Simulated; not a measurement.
# Rb2Ti: one candidate of a structure search, part 2 of 3

Where does this trial cell of Rb2Ti go when cell and atoms are let free?

DFT PBE, scalar-relativistic, plane waves, PAW. The steps go on from the part before.

**6. Can this result be trusted?**

This run ends as converged, with warnings (given moment on shells, look outside group, minimisation memory short). Its log warns: «where an SCF of this run starts from atoms to list the orders of its open shells, Ti (site 2, from 0) starts with 2.00 μB on its 3d shell ...»

The shortest distance in the input is 3.65 Å.


```tsv
run	ending	energy change	pressure (GPa)	gap (eV)	abs. moment (μB)	force (eV/Å)	cycles	time
step 4	converged	0	0.0	0.00	3.36	0.00	-	11 min
altered	converged	0.0 meV/atom	0.0	0.00	3.36	0.00	14	3 min
```

The changed input (accuracy level) leaves the energy the same to the digits printed.

**7. Second relaxation, mesh chosen anew**

The input, input.yaml:

```yaml
crystal:
  lattice:
    - [6.8147149055, 0.0, 0.0]
    - [-3.4073574528, 5.9017162277, 0.0]
    - [0.0, 0.0, 3.6471319385]
  atoms:
    - { symbol: Rb, position: [0.6666666667, 0.3333333333, 0.6446543779] }
    - { symbol: Rb, position: [0.3333333333, 0.6666666667, 0.3553456221] }
    - { symbol: Ti, position: [0.0, 0.0, 0.0], spin: 2.61 }
basis:
  ecutwfc: 420
kpoints:
  mp_grid: { grid: [12, 12, 12] }
hamiltonian:
  xc: pbe
scf:
  occupations: { method: gaussian, width: 0.1 }
output:
  forces: true
  stress: true
  eigenvalues: true
  populations: true
  write_density: true
  write_potential: true
  elf: true
  volumetric_format: npy
magnetization:
  spin_polarized: true
relax:
  adjacent_minimum: "off"
  f_tol: 0.01
  max_steps: 80
  cell: { stress_tol: 0.05 }
```

Command:

```console
dft run input.yaml --threads 1 --pin off --max-ram 2560MiB --backend cpu --events-out ev --progress --plain --runs-dir out
```

Output:

```text
Warning: where an SCF of this run starts from atoms to list the orders of its open shells, Ti (site 2, from 0) starts with 2.00 μB on its 3d shell, in the place of the 2.61 μB that the deck gives it: its open shells can hold no more by Hund's first rule. To start from spheres of the given moment, type scf.initial_density.shell_occupations: []
Warning: RAYON_NUM_THREADS=1 ignored (pool sized by the plan → 1); use --threads N
Engine: dft, x86_64-unknown-linux-gnu
Pseudopotentials: kind: paw
Pseudopotential: Rb, paw, valence charge 9, recommended cutoff 420 eV (normal), Rb.paw
Pseudopotential: Ti, paw, valence charge 12, recommended cutoff 420 eV (normal), Ti.paw
Functional definition: PBE
  parameter kappa = 0.804
  parameter beta = 0.06672455060314922
  exchange = pbe_x(kappa = kappa, mu = beta*pi^2/3)
  correlation = pbe_c(beta = beta)
Crystal: 3 atoms, lattice volume = 146.682 Å³
Basis set: ecut = 420 eV, 2869 PW (Γ), exchange–correlation on 96×96×50 points (8 copies of the dense FFT grid, shifted against one another)
Bands: 21, of which v1, the nominal top of the filled ones, is band 15 counted from 1 (14 counted from 0)
Symmetry: 12 space group operations
Space group: P-3m1 (ITA 164), of the structure as read, at distance tolerance 5.3e-5 Å
Magnetic group: BNS 164.85 (UNI 1315), of the structure as read, at distance tolerance 5.3e-5 Å
k-points: 193 of 1728
Non-local potential: Rb, projectors of the file, l = 0: 3, l = 1: 2, l = 2: 2
Non-local potential: Ti, projectors of the file, l = 0: 3, l = 1: 2, l = 2: 3, l = 3: 1
PAW form: soft (Blöchl's): semilocal exchange-correlation on the pseudo side does not see the compensation charge
PAW one-centre angular grid: Rb, 110 points (default); XC on 64 Gauss nodes
PAW one-centre angular grid: Ti, 590 points (default); XC on 64 Gauss nodes
Initial density: superposition of atomic densities (chi_scale 0.1, normalization cell, long waves kept (reshape's long-wave potential 0.00 eV rms))
Starting moments: Σ|m| = 2.61 μB on 1 of 3 sites
Initial wavefunctions: pseudopotential atomic-orbital guess
Functional: x = pbe(κ = 0.804, μ = 0.2195149727645171), c = pbe(β = 0.06672455060314922)
iter 1 solved again at ethr=8.48e-4 eV; its pass at ethr=3.10e-3 eV (dr2=2.55e-1 eV) is discarded
SCF iter   1: F=—  HF=-9030.920746 eV  |F-HF|=—  |Δ(HF+E_count)|=         —  Δρ=8.27e-3 (↑8.27e-3 ↓3.76e-3)  dr2=2.60e-1  dr2_m=1.84e-2  M=2.492 μB ∫|m|=2.492 μB  β_m=0.30  ethr=8.48e-4  ⟨swp⟩=1.0  Hψ=55073  notcnv=0
Mixer restart at iter 1: flushing history
preconditioner: auto → Kerker (q_TF=auto, 2.094 Å⁻¹)  [metal: Δε(μ)=0.004 eV  Ē_g=2.012 eV  σ=0.100 eV  W_gap=0.02  n_scr=26 (ndim 8)  ℏωp=7.5 eV  f_vac=0.000  D(μ)=10.18/eV (n_scr^D=100)]
spin=Collinear: Kerker preconditioning applied to the charge; magnetization (m = ρ↑ − ρ↓) channel mixes plain (no charge-response kernel on spin).
SCF iter   2: F=—  HF=-9030.937755 eV  |F-HF|=—  |Δ(HF+E_count)|=         —  Δρ=1.09e-2 (↑1.09e-2 ↓3.03e-3)  dr2=1.89e-1  dr2_m=3.80e-2  M=2.535 μB ∫|m|=2.535 μB  β_m=1.00  ethr=8.48e-4  ⟨swp⟩=2.1  Hψ=11031  notcnv=0  defer=2
Mixer restart at iter 2: flushing history
SCF iter   3: F=—  HF=-9030.953281 eV  |F-HF|=—  |Δ(HF+E_count)|=   1.55e-2  Δρ=1.97e-2 (↑1.97e-2 ↓3.16e-3)  dr2=8.19e-1  dr2_m=1.57e-1  M=3.190 μB ∫|m|=3.190 μB  β_m=0.30  ethr=1.67e-4  ⟨swp⟩=3.1  Hψ=19010  notcnv=0  defer=11
SCF iter   4: F=—  HF=-9031.045550 eV  |F-HF|=—  |Δ(HF+E_count)|=   9.23e-2  Δρ=9.22e-3 (↑9.22e-3 ↓2.00e-3)  dr2=2.43e-1  dr2_m=3.71e-2  M=3.182 μB ∫|m|=3.182 μB  β_m=0.43  ethr=1.67e-4  ⟨swp⟩=2.9  Hψ=19263  notcnv=0  defer=39
SCF iter   5: F=—  HF=-9031.085986 eV  |F-HF|=—  |Δ(HF+E_count)|=   4.04e-2  Δρ=2.20e-3 (↑2.20e-3 ↓1.13e-3)  dr2=3.44e-2  dr2_m=1.72e-3  M=3.234 μB ∫|m|=3.234 μB  β_m=0.71  ethr=1.67e-4  ⟨swp⟩=2.7  Hψ=17343  notcnv=0  defer=114
SCF iter   6: F=—  HF=-9031.083181 eV  |F-HF|=—  |Δ(HF+E_count)|=   2.81e-3  Δρ=1.80e-3 (↑1.80e-3 ↓3.87e-4)  dr2=5.94e-3  dr2_m=1.31e-3  M=3.321 μB ∫|m|=3.321 μB  β_m=0.86  ethr=1.15e-4  ⟨swp⟩=2.1  Hψ=13534  notcnv=0  defer=258
SCF iter   7: F=—  HF=-9031.085288 eV  |F-HF|=—  |Δ(HF+E_count)|=   2.11e-3  Δρ=3.72e-4 (↑3.72e-4 ↓1.70e-4)  dr2=6.57e-4  dr2_m=5.95e-5  M=3.331 μB ∫|m|=3.331 μB  β_m=0.93  ethr=1.98e-5  ⟨swp⟩=2.0  Hψ=15377  notcnv=0  defer=267
SCF iter   8: F=—  HF=-9031.085321 eV  |F-HF|=—  |Δ(HF+E_count)|=   3.29e-5  Δρ=1.25e-4 (↑1.25e-4 ↓6.46e-5)  dr2=4.53e-5  dr2_m=5.16e-6  M=3.335 μB ∫|m|=3.335 μB  β_m=0.96  ethr=2.19e-6  ⟨swp⟩=2.0  Hψ=9373  notcnv=0  defer=266
SCF iter   9: F=—  HF=-9031.085353 eV  |F-HF|=—  |Δ(HF+E_count)|=   3.21e-5  Δρ=9.38e-5 (↑9.38e-5 ↓2.83e-5)  dr2=2.14e-5  dr2_m=3.99e-6  M=3.329 μB ∫|m|=3.329 μB  β_m=0.98  ethr=1.51e-7  ⟨swp⟩=2.0  Hψ=13852  notcnv=0  defer=260
SCF iter  10: F=—  HF=-9031.085364 eV  |F-HF|=—  |Δ(HF+E_count)|=   1.10e-5  Δρ=2.99e-5 (↑2.99e-5 ↓1.08e-5)  dr2=1.08e-6  dr2_m=4.17e-7  M=3.325 μB ∫|m|=3.325 μB  β_m=0.99  ethr=7.14e-8  ⟨swp⟩=2.0  Hψ=9415  notcnv=0  defer=262
SCF iter  11: F=—  HF=-9031.085366 eV  |F-HF|=—  |Δ(HF+E_count)|=   2.51e-6  Δρ=1.34e-5 (↑1.34e-5 ↓3.26e-6)  dr2=3.82e-7  dr2_m=6.74e-8  M=3.323 μB ∫|m|=3.323 μB  β_m=1.00  ethr=3.59e-9  ⟨swp⟩=2.0  Hψ=14196  notcnv=0  defer=260
SCF iter  12: F=—  HF=-9031.085367 eV  |F-HF|=—  |Δ(HF+E_count)|=   3.31e-7  Δρ=1.17e-5 (↑1.17e-5 ↓1.66e-6)  dr2=3.88e-7  dr2_m=5.16e-8  M=3.322 μB ∫|m|=3.322 μB  β_m=1.00  ethr=1.27e-9  ⟨swp⟩=2.0  Hψ=13964  notcnv=0  defer=259
SCF iter  13: F=—  HF=-9031.085367 eV  |F-HF|=—  |Δ(HF+E_count)|=   6.67e-8  Δρ=2.13e-6 (↑2.13e-6 ↓4.29e-7)  dr2=1.11e-8  dr2_m=1.66e-9  M=3.322 μB ∫|m|=3.322 μB  β_m=1.00  ethr=1.27e-9  ⟨swp⟩=2.0  Hψ=9373  notcnv=0  defer=260
SCF iter  14: F=-9031.085367 eV  HF=-9031.085367 eV  |F-HF|=7.39e-10  |Δ(HF+E_count)|=   4.05e-9  Δρ=6.52e-7 (↑6.52e-7 ↓1.68e-7)  dr2=1.16e-9  dr2_m=1.44e-10  M=3.322 μB ∫|m|=3.322 μB  ethr=3.69e-11  ⟨swp⟩=8.9  Hψ=49616  notcnv=0
SCF 1 converged in 14 iterations: F = -9031.085367 eV  dr2 = 1.16e-9
relax step   1: F+E_penalty+E_count = -9031.08536674 eV  Δ(F+E_penalty+E_count) = +0.000e0 eV  max|allowed force component| = 1.119e-3 eV/Å  Δτ_max = 0.0000 Å  P = +0.011 GPa  Ω = 146.682 Å³  (14 SCF iters, dr2 threshold 1.00e-7 eV, accepted)
Initial density: handed on by an earlier stage of this run
Starting moments: Σ|m| = 2.61 μB on 1 of 3 sites; this step starts from the density that it was given
Initial wavefunctions: pseudopotential atomic-orbital guess (no wavefunctions were taken with the density)
iter 1 solved again at ethr=4.35e-8 eV; its pass at ethr=3.10e-3 eV (dr2=1.31e-5 eV) is discarded
SCF iter   1: F=—  HF=-9031.085366 eV  |F-HF|=—  |Δ(HF+E_count)|=         —  Δρ=3.09e-7 (↑3.09e-7 ↓1.80e-7)  dr2=2.70e-10  dr2_m=2.90e-11  M=3.322 μB ∫|m|=3.322 μB  β_m=0.65  ethr=4.35e-8  ⟨swp⟩=4.2  Hψ=72056  notcnv=0
eigensolver tolerance schedule: the retry pair's looser diagonalisation over-reported the residual by 48305.43 of it (diagonalisation noise at 2.10 of the residual, at the tolerance the schedule requests for it); recorded, not acted on — ethr = c·dr2/N_el stays at c = 1.0e-1
preconditioner: auto → none  [metal: Δε(μ)=0.002 eV  Ē_g=2.132 eV  σ=0.100 eV  W_gap=0.01  n_scr=6 (ndim 8)  ℏωp=7.5 eV  f_vac=0.000  D(μ)=5.93/eV (n_scr^D=44)]
SCF iter   2: F=—  HF=-9031.085367 eV  |F-HF|=—  |Δ(HF+E_count)|=   8.66e-7  Δρ=4.02e-7 (↑4.02e-7 ↓8.88e-8)  dr2=3.45e-10  dr2_m=4.70e-11  M=3.322 μB ∫|m|=3.322 μB  β_m=0.30  ethr=1.00e-12  ⟨swp⟩=3.6  Hψ=18016  notcnv=0
SCF iter   3: F=—  HF=-9031.085367 eV  |F-HF|=—  |Δ(HF+E_count)|=  1.46e-11  Δρ=2.23e-7 (↑2.23e-7 ↓8.29e-8)  dr2=3.50e-11  dr2_m=2.02e-11  M=3.322 μB ∫|m|=3.322 μB  β_m=0.65  ethr=1.00e-12  ⟨swp⟩=2.0  Hψ=9477  notcnv=0
SCF iter   4: F=—  HF=-9031.085367 eV  |F-HF|=—  |Δ(HF+E_count)|=  1.76e-10  Δρ=1.67e-7 (↑1.67e-7 ↓6.51e-8)  dr2=6.47e-11  dr2_m=7.43e-12  M=3.322 μB ∫|m|=3.322 μB  β_m=0.64  ethr=1.00e-12  ⟨swp⟩=2.1  Hψ=12113  notcnv=0
SCF iter   5: F=—  HF=-9031.085367 eV  |F-HF|=—  |Δ(HF+E_count)|=  2.73e-11  Δρ=8.99e-8 (↑8.99e-8 ↓3.70e-8)  dr2=1.64e-11  dr2_m=2.95e-12  M=3.322 μB ∫|m|=3.322 μB  β_m=0.82  ethr=1.00e-12  ⟨swp⟩=1.7  Hψ=8753  notcnv=0
SCF iter   6: F=-9031.085367 eV  HF=-9031.085367 eV  |F-HF|=1.09e-11  |Δ(HF+E_count)|=  2.00e-11  Δρ=9.50e-8 (↑9.50e-8 ↓1.47e-8)  dr2=1.87e-11  dr2_m=3.29e-12  M=3.322 μB ∫|m|=3.322 μB  ethr=1.00e-12  ⟨swp⟩=4.7  Hψ=34570  notcnv=0
SCF 2 converged in 6 iterations: F = -9031.085367 eV  dr2 = 1.87e-11
relax step   2: F+E_penalty+E_count = -9031.08536674 eV  Δ(F+E_penalty+E_count) = -1.060e-9 eV  max|allowed force component| = 1.120e-3 eV/Å  Δτ_max = 0.0000 Å  P = +0.011 GPa  Ω = 146.682 Å³  stress off target by 4.26e-2 GPa  SCF on the basis re-selected at this cell (its energy is not comparable with the rows above)  (6 SCF iters)
basis re-selected at this cell: Δ(F+E_penalty+E_count) = -1.060e-9 eV, ΔP = -0.000 GPa vs the last step (what re-selecting the basis moved, of the pressure what is left beyond the Pulay correction that the steps carried, after the strain that the cell walked since its last selection, with what the two solves' SCF thresholds leave and, on support functions, any second-order correction that the steps lacked; it is no measure of the basis error at this ecutwfc). This SCF's stress stands 4.26e-2 GPa from its target on what of the cell is left free (relax.cell.stress_tol is 5.00e-2 GPa) and its largest allowed force component is 1.12e-3 eV/Å (relax.f_tol is 1.00e-2 eV/Å): within both
SCF converged after 6 iterations
Magnetization: 3.3217 μB (16.6609 up, 13.3391 down)
Absolute magnetization: 3.3217 μB (∫|ρ↑−ρ↓|, with the PAW one-centre terms)
Spin contamination: 0.0194 ħ² per cell (⟨S²⟩ above its minimum at these occupations)
Per-site moments (μB) at R_I (Å): [(0.05147432954241405, 1.50444192463125), (0.05147432954241416, 1.50444192463125), (2.3597355589751157, 1.50444192463125)]
Free energy (F): -9031.085367 eV
Harris-Foulkes:  -9031.085367 eV  (|F-HF|=1.09e-11)
Internal energy: -9031.055737 eV  (E = F + TS)
E sigma→0 (E₀):  -9031.070552 eV
Entropy (-TS):   -0.029630 eV (-9.877 meV/atom)
Fermi energy:    4.514962 eV
--- Per-component energies (eV) ---
  E_band       = -447.595056
  E_kinetic    = 652.300137
  E_local      = -2554.125148  (includes V_loc(G=0)·N_el)
  E_nonlocal   = 361.151981
  E_hartree    = 865.470251
  E_xc         = -354.008896
  E_vxc        = -389.609846  (∫ρ·V_xc dr)
  E_paw        = -6286.063579  (= ΣΔE_a)
  E_vpaw       = -248.252608  (= ΣTr[D̂ρ^β])
  E_aug_tail   = 0.000123  (compensation charges beyond the density's cutoff)
  E_ewald      = -1715.780607
  E_smearing   = -0.029630  (= −TS)
  E_closure    = 0.000000  (closes the sum)
  Σ components = -9031.085367   (vs F -9031.085367, Δ=0.00e0)
--- Forces (eV/Å), atoms counted from 1 ---
  atom   1  Rb    -0.00000000    -0.00000000    -0.00111992
  atom   2  Rb     0.00000000     0.00000000     0.00111992
  atom   3  Ti    -0.00000000    -0.00000000     0.00000000
  max |Σ_I F_I| component: 2.78e-17 eV/Å
--- Stress (GPa, compression-positive) ---
       -0.004392       0.000000      -0.000000
        0.000000      -0.004392      -0.000000
        0.000000      -0.000000       0.042575
  P = ⅓ Tr σ = 0.0113 GPa (0.113 kbar)
--- Band table (eV; the first three rows and the last of 386) ---
  k-point 0 ↑: bands = ["-53.2029", "-29.5104", "-29.5104", "-29.4482", "-24.0943", "-24.0568", "-8.3059", "-8.3059", "-8.0473", "-8.0473", "-7.8450", "-7.8300", "1.0980", "3.7602", "4.3000", "4.3000", "4.7451", "4.7451", "5.2929", "5.2929", "6.2437"]
  k-point 1 ↑: bands = ["-53.2028", "-29.5102", "-29.5102", "-29.4504", "-24.0891", "-24.0521", "-8.2957", "-8.2957", "-8.0419", "-8.0419", "-7.9098", "-7.8886", "1.1977", "3.8291", "4.2949", "4.2949", "4.6918", "4.6918", "5.3839", "5.3839", "6.3659"]
  k-point 2 ↑: bands = ["-53.2024", "-29.5097", "-29.5097", "-29.4563", "-24.0747", "-24.0394", "-8.2673", "-8.2673", "-8.0799", "-8.0462", "-8.0272", "-8.0272", "1.4874", "4.0115", "4.2677", "4.2677", "4.6072", "4.6072", "5.5874", "5.5874", "6.7098"]
  k-point 192 ↓: bands = ["-51.3480", "-27.6489", "-27.6489", "-27.6439", "-23.9754", "-23.9754", "-8.6626", "-8.6626", "-8.1408", "-8.0218", "-8.0218", "-7.9215", "4.7373", "5.2282", "5.2282", "5.6299", "6.0491", "6.0491", "6.3128", "6.3128", "7.5644"]
--- Relaxed structure (1 steps of the walk, 1 accepted, 1 SCFs on fresh bases) ---
  F+E_penalty+E_count = -9031.08536674 eV   max|allowed force component| = 1.120e-3 eV/Å   (the final SCF, on the basis selected at the relaxed cell)
  cell:  # Å, volume = 146.6822 Å³
    - [6.8147149054933776, 2.8867638079593512e-11, 0.0]
    - [-3.4073574527716888, 5.901716227691301, 0.0]
    - [0.0, 0.0, 3.6471319385]
  atoms:
    - { symbol: Rb, position: [0.6666666666666667, 0.3333333333333333, 0.6446543779] }
    - { symbol: Rb, position: [0.3333333333333333, 0.6666666666666667, 0.3553456221] }
    - { symbol: Ti, position: [0.0, 0.0, 0.0] }
--- Löwdin populations: 3 sites ---
  site symbol       q [e]    m [muB]
     0     Rb      8.7688     0.1190
     1     Rb      8.7688     0.1190
     2     Ti     12.0871     2.8367
  spilling = 0.012508 (of n_electrons = 30.000000)
```

It took 4.3 min on 1 thread of Intel Xeon at 2.70GHz, shared host; peak memory 1.1 GiB.

Step by step:

```csv
step,E - E(step 1) (eV/cell),largest force component (eV/Å),pressure (GPa),volume (Å³)
1,0.0000,0.0011,0.01,146.68
2,0.0000,0.0011,0.01,146.68
```

Step 1 is the start. Step 2 repeats the geometry before it on a plane-wave basis chosen anew for that cell, so its energy need not be comparable with the rows above.

|  | before | after | change |
| --- | --- | --- | --- |
| a (Å) | 6.815 | 6.815 | 0.0 % |
| b (Å) | 6.815 | 6.815 | 0.0 % |
| c (Å) | 3.647 | 3.647 | 0.0 % |
| volume (Å³/atom) | 48.89 | 48.89 | 0.0 % |
| shortest distance (Å) | 3.647 | 3.647 | 0.0 % |
| space group (0.01 Å) | P-3m1 | P-3m1 | same |

Forces and stress were held to the start's 12 operations: a distortion of lower symmetry was not tested.

By site:

```tsv
atom	moment in the atom's sphere (μB)	Löwdin electrons
Rb1	0.05	8.77
Rb2	0.05	8.77
Ti3	2.36	12.09
```

The Löwdin counts miss 0.38 of the 30 electrons, which the atomic orbitals do not span, so they are no charges.

Density in a lattice plane of the grid's cell (edges 6.81 and 3.65 Å, at 0.000 of the third edge), which holds Ti.

Values in e/Å³, 6 rows by 12 columns:
```
 3.72  0.88  0.11  0.05  0.03  0.02  0.02  0.02  0.03  0.05  0.11  0.88
 0.18  0.11  0.06  0.04  0.03  0.02  0.02  0.02  0.03  0.04  0.06  0.11
 0.09  0.08  0.05  0.04  0.03  0.02  0.02  0.02  0.03  0.04  0.05  0.08
 0.18  0.11  0.06  0.04  0.03  0.02  0.02  0.02  0.03  0.04  0.06  0.11
 3.72  0.88  0.11  0.05  0.03  0.02  0.02  0.02  0.03  0.05  0.11  0.88
10.34  4.22  0.21  0.06  0.03  0.02  0.02  0.02  0.03  0.06  0.21  4.22
```
Columns run along the first of these edges and rows up along the second, over one cell in 12 and 6 even steps from the bottom left corner. Atoms in the plane (fractional): Ti at (0.00, 0.00).

ELF in the same plane.

Ten even steps from '0' (0.00) to '9' (0.68):
```
688423676421112467632488
984124665211011256642148
432235653210001235653223
555677653100000135677655
888887752100000125778888
555677653100000135677655
432235653210001235653223
984124665211011256642148
688423676421112467632488
039733677532123577633793
```
Columns run along the first of these edges and rows up along the second, over one cell in 24 and 10 even steps from the bottom left corner. Atoms in the plane (fractional): Ti at (0.00, 0.00).

Both are smooth fields of the valence electrons: close to the nuclei they are not physical.

Spin density (up less down) in a lattice plane of the grid's cell (edges 6.81 and 3.65 Å, at 0.000 of the third edge), which holds Ti.

Ten even steps from ' ' (0.00 e/Å³) to '@' (1.76 e/Å³):
```
**==..                                      ..==
::..                                          ..
                                                
                                                
                                                
                                                
                                                
::..                                          ..
**==..                                      ..==
@@##--..                                  ..--##
```
Columns run along the first of these edges and rows up along the second, over one cell in 24 and 10 even steps from the bottom left corner. Atoms in the plane (fractional): Ti at (0.00, 0.00).

The highest ELF values outside the cores: 0.59 between the atoms, 1.9 Å from Ti.

[end of part 2 of 3]
